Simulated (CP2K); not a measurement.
**IrRu in CP2K: the effect of dispersion**

IrRu:

```
CELL_PARAMETERS angstrom
2.75769 0.00000 0.00000
0.00000 2.75769 0.00000
0.00000 0.00000 3.89974
ATOMIC_POSITIONS crystal
Ru 0.00000 0.00000 0.00000
Ir 0.50000 0.50000 0.50000
```

The cell was built by a generator and needn't be a form met in nature.

Alike in all runs:

| Property | Result |
| --- | --- |
| Program | CP2K 2026.2 |
| Task | single point |
| Functional | PBE |
| Potentials or basis | POTENTIAL_UZH Ru GTH-PBE-q16, Ir GTH-PBE-q17; TZVP-MOLOPT-PBE-GTH basis |
| Density cutoff | 6123 eV |
| k mesh | 10 × 10 × 7 |
| Occupations | fermi-dirac, width 0.05 eV |
| Spin | no spin polarisation |

Q: One run gave: pressure -16.6 GPa. Which dispersion did it use?
A. rVV10
B. D3(BJ)
C. D4
D. D3(BJ)+ATM
E. none

A: A.

| dispersion | pressure (GPa) |
| --- | --- |
| none | -13.9 |
| D3 | -21.6 |
| D3(BJ) | -21.0 |
| D4 | -21.1 |
| rVV10 | -16.6 |
| D3(BJ)+ATM | -19.5 |

Caveats: the basis of atomic orbitals isn't converged, which shifts pressures, moduli and gaps; pairwise dispersion overbinds metals, which lowers pressure and volume (some runs).

Cost: 6 timed runs behind this (inputs of 2 atoms) took 98 s to 1.9 min of wall time each (median 98 s), on one thread of Arm Neoverse V1. Among them: PBE+D4 single point, 98 s; PBE+D3(BJ) single point, 98 s; PBE single point, 98 s; PBE+D3 single point, 99 s. Each time covers all that its run computed. The hosts were shared with other jobs.
